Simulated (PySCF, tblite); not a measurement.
# C5H15B2N: geometry, infrared bands and NMR shifts

What infrared bands and NMR shifts should C5H15B2N (`CB[C@H](CC)B(C)N`) show?

Programs: tblite 0.8.0 and PySCF 2.14.0, with density-fitted response routines of our own. Each step states its level of theory. These are calculated values for one molecule in the gas phase, unless marked as measured. Atoms are numbered from 0 throughout.

### Step 1. Starting geometry

23 atoms, charge 0, multiplicity 1; geometry from: force field or distance geometry start.

Bonds of the start (Å): C0–B1 1.60, B1–C2 1.60, C2–C3 1.54, C3–C4 1.54, C2–B5 1.61, B5–C6 1.59, B5–N7 1.52, C0–H8 1.11, C0–H9 1.11, C0–H10 1.10, B1–H11 1.17, C2–H12 1.11, C3–H13 1.12, C3–H14 1.10, C4–H15 1.11, C4–H16 1.11, C4–H17 1.11, C6–H18 1.12, C6–H19 1.12, C6–H20 1.11, N7–H21 1.04, N7–H22 1.05.

### Step 2. Relaxing the molecule with GFN2-xTB

What the job is given:

```
{"job": {"kind": "relax", "xc": "GFN2-xTB", "basis": "xTB"}, "charge": 0, "multiplicity": 1}
C      3.037300    -0.228900    -0.160200
B      1.601000    -0.076000    -0.858800
C      0.275800    -0.331300    -0.008300
C     -0.566400    -1.451700    -0.655900
C     -1.745300    -1.883600     0.239600
B     -0.548900     1.053000     0.067100
C     -0.783500     1.750600     1.478000
N     -1.097600     1.691400    -1.194400
H      3.156500    -1.263700     0.223600
H      3.102300     0.490000     0.688200
H      3.822900    -0.012200    -0.901900
H      1.535700     0.219400    -1.988400
H      0.554500    -0.627900     1.027700
H      0.084200    -2.354400    -0.797800
H     -0.950100    -1.142600    -1.644600
H     -2.271100    -2.739000    -0.226200
H     -1.384100    -2.190200     1.239300
H     -2.470800    -1.054200     0.344000
H     -1.347500     1.058500     2.147600
H      0.199600     1.987600     1.953000
H     -1.369100     2.690000     1.357400
H     -0.710400     2.654400    -1.262600
H     -2.130000     1.787800    -1.056200
```

The run is started by

```bash
$ OMP_NUM_THREADS=1 python probes_run.py task.json out
```

The driver reads the jobs from task.json and runs them one after another.

Standard output:

```text
step      E/eV     max force
  0    -645.06825    1.263
  1    -645.20728    0.758
  2    -645.28475    0.420
  3    -645.29753    0.278
  4    -645.30462    0.138
  5    -645.30683    0.146
  6    -645.31314    0.170
  7    -645.31738    0.169
  8    -645.32173    0.134
  9    -645.32478    0.127
 10    -645.32837    0.153
 11    -645.33254    0.176
 12    -645.33669    0.185
 13    -645.33984    0.116
 14    -645.34254    0.125
 15    -645.34576    0.147
 16    -645.34999    0.184
 17    -645.35542    0.220
 18    -645.36326    0.252
 19    -645.37677    0.517
 20    -645.39901    0.588
 21    -645.44587    0.660
 22    -645.52565    1.330
 23    -645.14541    6.913
 24    -645.58029    1.695
 25    -645.62577    1.288
 26    -645.71653    0.827
 27    -645.81413    1.028
 28    -645.92110    1.264
 29    -646.05627    0.570
 30    -646.10519    0.776
 31    -646.14446    0.433
 32    -646.17343    0.641
 33    -646.20496    0.709
 34    -646.23160    0.503
 35    -646.24813    0.279
 36    -646.26551    0.283
 37    -646.27837    0.268
 38    -646.28740    0.165
 39    -646.29230    0.270
 40    -646.29574    0.165
 41    -646.29879    0.196
 42    -646.30101    0.136
 43    -646.30278    0.091
 44    -646.30430    0.090
 45    -646.30535    0.077
 46    -646.30612    0.056
 47    -646.30665    0.058
 48    -646.30714    0.063
 49    -646.30765    0.060
 50    -646.30819    0.060
 51    -646.30880    0.064
 52    -646.30960    0.067
 53    -646.31060    0.067
 54    -646.31175    0.069
 55    -646.31295    0.098
 56    -646.31421    0.127
 57    -646.31567    0.133
 58    -646.31736    0.110
 59    -646.31915    0.093
 60    -646.32096    0.092
 61    -646.32283    0.123
 62    -646.32465    0.119
 63    -646.32615    0.082
 64    -646.32721    0.061
 65    -646.32800    0.059
 66    -646.32885    0.077
 67    -646.32997    0.083
 68    -646.33123    0.075
 69    -646.33242    0.083
 70    -646.33348    0.098
 71    -646.33458    0.110
 72    -646.33593    0.103
 73    -646.33751    0.087
 74    -646.33902    0.079
 75    -646.34037    0.078
 76    -646.34190    0.090
 77    -646.34395    0.121
 78    -646.34632    0.151
 79    -646.34702    0.199
 80    -646.34967    0.100
 81    -646.35095    0.087
 82    -646.35299    0.089
 83    -646.35472    0.126
 84    -646.35668    0.111
 85    -646.35788    0.092
 86    -646.35868    0.068
 87    -646.35944    0.094
 88    -646.36020    0.086
 89    -646.36120    0.050
 90    -646.36167    0.041
 91    -646.36211    0.050
 92    -646.36249    0.049
 93    -646.36291    0.057
 94    -646.36329    0.036
 95    -646.36361    0.045
 96    -646.36389    0.049
 97    -646.36417    0.043
 98    -646.36450    0.036
 99    -646.36483    0.039
100    -646.36509    0.028
101    -646.36523    0.026
102    -646.36535    0.028
103    -646.36547    0.024
104    -646.36556    0.018
105    -646.36562    0.016
106    -646.36567    0.014
107    -646.36572    0.013
108    -646.36577    0.014
109    -646.36582    0.017
110    -646.36588    0.017
111    -646.36594    0.015
112    -646.36601    0.017
113    -646.36609    0.017
114    -646.36616    0.019
115    -646.36623    0.020
116    -646.36630    0.018
117    -646.36638    0.018
118    -646.36647    0.018
119    -646.36658    0.021
120    -646.36672    0.025
121    -646.36689    0.027
122    -646.36709    0.023
123    -646.36730    0.030
124    -646.36750    0.032
125    -646.36764    0.025
126    -646.36775    0.019
127    -646.36784    0.032
128    -646.36792    0.028
129    -646.36802    0.021
130    -646.36817    0.020
131    -646.36826    0.020
132    -646.36847    0.030
133    -646.36868    0.041
134    -646.36897    0.042
135    -646.36923    0.030
136    -646.36923    0.068
137    -646.36948    0.024
138    -646.36954    0.023
139    -646.36965    0.022
140    -646.36973    0.023
141    -646.36986    0.019
142    -646.36996    0.018
143    -646.37004    0.015
144    -646.37009    0.015
145    -646.37015    0.017
146    -646.37021    0.016
147    -646.37027    0.020
148    -646.37033    0.020
149    -646.37039    0.019
150    -646.37045    0.017
151    -646.37050    0.013
152    -646.37053    0.010
153    -646.37056    0.010
```

Hardware: 1 thread of Arm Neoverse V2, shared host.

Step by step: (not every step is listed)

```csv
step,energy from step 0 (eV),largest force (eV/Å)
0,0.0000,1.2632
1,-0.1390,0.7584
2,-0.2165,0.4195
3,-0.2293,0.2785
4,-0.2364,0.1378
5,-0.2386,0.1462
6,-0.2449,0.1699
7,-0.2491,0.1690
8,-0.2535,0.1341
22,-0.4574,1.3301
36,-1.1973,0.2829
50,-1.2399,0.0597
64,-1.2590,0.0613
78,-1.2781,0.1509
92,-1.2942,0.0487
106,-1.2974,0.0143
120,-1.2985,0.0248
134,-1.3007,0.0420
148,-1.3021,0.0197
149,-1.3021,0.0191
150,-1.3022,0.0169
151,-1.3022,0.0130
152,-1.3023,0.0101
153,-1.3023,0.0099
```

Distances of close pairs at the start and the end, largest changes first:

```csv
bond,before (Å),after (Å),change (Å)
B5–N7,1.517,1.384,-0.133
N7–H22,1.046,1.006,-0.040
N7–H21,1.040,1.006,-0.034
B1–C2,1.595,1.565,-0.030
C6–H19,1.117,1.088,-0.030
C3–H13,1.122,1.094,-0.028
C0–B1,1.604,1.577,-0.028
C6–H18,1.116,1.089,-0.027
```

The end geometry stands in the next job.

### Step 3. Infrared spectrum with GFN2-xTB

What the job is given:

```
{"job": {"kind": "ir", "xc": "GFN2-xTB", "basis": "xTB"}, "charge": 0, "multiplicity": 1}
C      2.867250     0.271459    -0.004442
B      1.584751    -0.232685    -0.770315
C      0.250802    -0.546415    -0.014689
C     -0.678239    -1.551826    -0.717121
C     -1.984514    -1.753511     0.044919
B     -0.441502     0.903850     0.150848
C     -0.414920     1.660025     1.545673
N     -1.065733     1.491185    -0.935670
H      3.704733    -0.403024    -0.182280
H      2.741607     0.360471     1.071690
H      3.188050     1.242005    -0.382480
H      1.635599    -0.327977    -1.941564
H      0.449693    -0.926350     0.991006
H     -0.166849    -2.514448    -0.804449
H     -0.900636    -1.212754    -1.730891
H     -2.622430    -2.476924    -0.460657
H     -1.785450    -2.118496     1.050759
H     -2.523429    -0.811986     0.126225
H     -0.977564     1.110104     2.298222
H      0.600076     1.747348     1.926712
H     -0.834938     2.662954     1.496532
H     -1.104058     1.069037    -1.847879
H     -1.527049     2.384941    -0.900072
```

Standard output:

```text
mode    cm-1     km/mol
  1      36.7      0.60
  2      54.8      1.89
  3      81.3      1.01
  4      87.9      0.32
  5      97.4      0.21
  6     145.6      0.98
  7     162.9      0.92
  8     192.2      0.38
  9     250.4      0.75
 10     288.1      0.32
 11     341.6      1.07
 12     367.0      0.78
 13     420.2      0.94
 14     462.6      0.24
 15     551.6     10.29
 16     604.5    153.44
 17     627.6     32.28
 18     691.0      9.19
 19     796.7      3.72
 20     819.5     47.50
 21     823.1     26.67
 22     857.6     21.57
 23     867.7     74.81
 24     870.7      7.85
 25     938.6     19.69
 26     986.2     23.14
 27    1015.3      6.69
 28    1057.5     14.35
 29    1093.8     21.95
 30    1101.4      8.98
 31    1109.1     17.71
 32    1143.1    339.98
 33    1180.8    221.48
 34    1253.2      9.46
 35    1311.5      2.24
 36    1346.9     21.91
 37    1378.4    132.36
 38    1385.4     17.79
 39    1395.2     46.36
 40    1411.9      0.78
 41    1493.3      0.63
 42    1497.5      3.28
 43    1502.7      1.02
 44    1502.9      5.15
 45    1504.4      0.64
 46    1508.3      0.08
 47    1510.6      1.31
 48    1541.5    117.63
 49    2582.6    168.20
 50    2944.1     21.75
 51    2950.9     72.45
 52    2974.1     52.99
 53    2996.2     33.49
 54    3011.8     32.01
 55    3014.7     85.20
 56    3016.1     36.31
 57    3020.0     57.57
 58    3024.9     57.43
 59    3033.6     28.32
 60    3035.3      5.85
 61    3036.6     63.69
 62    3481.8      0.17
 63    3518.7      1.62
```

Hardware: 1 thread of Arm Neoverse V2, shared host.

The strongest bands and the atoms that carry them (share of the mass-weighted mode):

```csv
cm⁻¹,km/mol,atoms
604,153.4,"H21 49 %, H22 20 %, N7 19 %"
868,74.8,"H19 22 %, H18 21 %, B5 15 %, C6 14 %"
1143,340.0,"B5 35 %, C2 16 %, H12 16 %"
1181,221.5,"B1 35 %, H11 18 %, C2 11 %, H12 11 %"
1378,132.4,"B5 46 %, N7 10 %"
1542,117.6,"H21 36 %, H22 35 %, N7 19 %"
2583,168.2,H11 92 %
3015,85.2,"H18 41 %, H15 28 %, H20 16 %"
```

### Step 4. Shielding tensors: PBE0/pcSseg-1

The job, as its differences from that of step 3:

```diff
@@ -1,2 +1,2 @@
-{"job": {"kind": "ir", "xc": "GFN2-xTB", "basis": "xTB"}, "charge": 0, "multiplicity": 1}
+{"job": {"kind": "nmr", "xc": "PBE0", "basis": "pcSseg-1"}, "charge": 0, "multiplicity": 1}
 C      2.867250     0.271459    -0.004442
```

Level: GIAO PBE0/pcSseg-1 NMR shielding, non-relativistic, gas phase.

Standard output:

```text
coarse grid: 17968 points
cycle   1  E = -303.5088676535  dE =  5.596e-01  |g| = 6.302e-01  |ddm| = 4.010e+00
cycle   2  E = -303.4879540772  dE =  2.091e-02  |g| = 7.040e-01  |ddm| = 1.201e+00
cycle   3  E = -303.6138174848  dE = -1.259e-01  |g| = 4.639e-02  |ddm| = 6.766e-01
cycle   4  E = -303.6142041919  dE = -3.867e-04  |g| = 2.649e-02  |ddm| = 7.037e-02
cycle   5  E = -303.6143715475  dE = -1.674e-04  |g| = 5.026e-03  |ddm| = 2.366e-02
cycle   6  E = -303.6143766160  dE = -5.068e-06  |g| = 1.715e-03  |ddm| = 5.717e-03
final grid: 170032 points
cycle   7  E = -303.6551207362  dE = -5.902e-05  |g| = 1.065e-02  |ddm| = 3.733e-02
cycle   8  E = -303.6551116366  dE =  9.100e-06  |g| = 1.230e-02  |ddm| = 2.058e-02
cycle   9  E = -303.6551501155  dE = -3.848e-05  |g| = 6.029e-04  |ddm| = 1.115e-02
cycle  10  E = -303.6551501972  dE = -8.168e-08  |g| = 2.125e-04  |ddm| = 7.976e-04
cycle  11  E = -303.6551502087  dE = -1.146e-08  |g| = 3.963e-05  |ddm| = 2.096e-04
cycle  12  E = -303.6551502090  dE = -3.615e-10  |g| = 1.172e-05  |ddm| = 4.927e-05
converged SCF energy = -303.6551502090

GIAO shielding tensors (ppm)
atom      isotropic    diamagn.    paramagn.     s11        s22        s33       span
  0 C      171.777     252.858     -81.081    149.905    181.867    183.559     33.655
  1 B       15.610     191.972    -176.361    -58.974    -12.461    118.266    177.240
  2 C      129.232     256.414    -127.182     82.398    138.611    166.687     84.290
  3 C      157.507     246.875     -89.367    144.191    158.046    170.285     26.094
  4 C      168.228     248.240     -80.012    153.620    164.597    186.466     32.846
  5 B       56.759     194.455    -137.696     22.160     33.576    114.541     92.381
  6 C      176.680     253.398     -76.719    164.669    170.306    195.064     30.395
  7 N      154.345     318.836    -164.490     59.384    192.024    211.629    152.245
  8 H       30.857      28.816       2.041     27.045     28.422     37.105     10.060
  9 H       30.649      33.382      -2.733     27.081     31.183     33.683      6.602
 10 H       30.946      29.882       1.065     27.664     28.788     36.387      8.724
 11 H       24.223      32.098      -7.876     17.573     26.843     28.252     10.678
 12 H       29.500      37.104      -7.604     26.312     29.892     32.296      5.985
 13 H       29.870      31.696      -1.826     25.006     28.826     35.778     10.772
 14 H       29.876      33.389      -3.513     26.623     28.512     34.491      7.868
 15 H       30.642      28.321       2.321     25.866     27.650     38.409     12.543
 16 H       30.924      30.953      -0.029     27.010     29.311     36.451      9.441
 17 H       30.620      31.193      -0.573     26.280     31.423     34.157      7.877
 18 H       31.163      31.935      -0.772     27.830     29.418     36.241      8.411
 19 H       31.104      32.753      -1.649     26.892     30.092     36.326      9.433
 20 H       31.693      31.236       0.457     27.527     29.596     37.955     10.428
 21 H       27.782      33.827      -6.045     22.316     27.041     33.988     11.672
 22 H       27.582      31.519      -3.938     22.939     24.727     35.078     12.139
```

Run time: 31 s. Hardware: 1 thread of Arm Neoverse V2, shared host; peak memory 1 GiB.

Shifts follow as δ = σ(reference) − σ, with reference shieldings (ppm) from runs at the same level and on the same kind of geometry: 1H TMS 31.72, 13C TMS 186.9, 15N NH3 267.7, 11B BF3·OEt2 100.1. The references are single molecules in the gas phase, so shifts against H2O, NH3, PH3, H3PO4 or CFCl3 are not on the usual liquid scales and can be off by tens of ppm. Atoms listed in one row are averaged.

```csv
atoms,environment,σ (ppm),δ (ppm),δ scaled to CDCl3
C2,sp3 CH bonded to 2 B,129.2,57.7,54.4
C3,sp3 CH2,157.5,29.4,26.8
C4,methyl carbon,168.2,18.7,16.3
C0,methyl carbon bonded to B,171.8,15.1,12.9
C6,methyl carbon bonded to B,176.7,10.2,8.1
H11,hydrogen on a boron bonded to 2 C,24.22,7.49,–
"H21, H22",hydrogen on a nitrogen bonded to B,27.68,4.04,–
H12,hydrogen on an sp3 CH bonded to 2 B,29.50,2.22,2.20
H13,hydrogen on an sp3 CH2,29.87,1.85,1.85
H14,hydrogen on an sp3 CH2,29.88,1.84,1.84
"H15, H16, H17",hydrogen on a methyl carbon,30.73,0.99,1.04
"H8, H9, H10",hydrogen on a methyl carbon bonded to B,30.82,0.90,0.95
"H18, H19, H20",hydrogen on a methyl carbon bonded to B,31.32,0.40,0.48
B1,"boron bonded to 2 C, H",15.6,84.5,–
B5,"boron bonded to 2 C, N",56.8,43.3,–
N7,"nitrogen bonded to B, 2 H",154.3,113.4,–
```

The scaled column applies a straight-line fit of computed shieldings to shifts measured in CDCl3 (root-mean-square error 0.16 ppm for H, 1.9 ppm for C).

Charges from the same density, by scheme (e):

```csv
atoms,Mulliken,IAO,Hirshfeld,ESP fit
C0,-0.52,-0.57,-0.20,-0.61
B1,0.31,0.19,0.16,0.45
C2,-0.61,-0.38,-0.16,-0.36
C3,-0.23,-0.22,-0.07,0.20
C4,-0.26,-0.42,-0.12,-0.32
B5,0.46,0.29,0.18,0.74
C6,-0.50,-0.57,-0.20,-0.69
N7,-0.43,-0.53,-0.23,-1.08
```

Mayer bond orders: C0–B1 1.06, B1–C2 1.01, C2–C3 1.02, C3–C4 1.07, C2–B5 0.88, B5–C6 1.04, B5–N7 1.34.

### Step 5. Results

```
                                                              quantity                                               value
                             strongest single infrared mode (GFN2-xTB)                               1143 cm⁻¹, 340 km/mol
                                          zero-point energy (GFN2-xTB)                                      124.8 kcal/mol
                                13C shifts against TMS (PBE0/pcSseg-1)                    57.7, 29.4, 18.7, 15.1, 10.2 ppm
1H shifts against TMS (PBE0/pcSseg-1, means over atoms taken as alike)  7.49, 4.04, 2.22, 1.85, 1.84, 0.99, 0.90, 0.40 ppm
                           11B shifts against BF3·OEt2 (PBE0/pcSseg-1)                                      84.5, 43.3 ppm
                                15N shifts against NH3 (PBE0/pcSseg-1)                                           113.4 ppm
```

What this shows: Relaxing lowered the energy by 1.302 eV in 153 steps; the close pair that moved most is B5–N7, from 1.517 to 1.384 Å. No mode is imaginary among the 63: a minimum at this level. The strongest single mode, at 1143 cm⁻¹, has its largest shares on B5, C2 and H12 (the list is cut at 3 atoms). Unscaled tight-binding wavenumbers are off by several per cent, some by more. Its intensities can rank the bands wrongly. At PBE0/pcSseg-1: Shielding is most anisotropic at B1 (span 177 ppm, paramagnetic term -176 ppm).
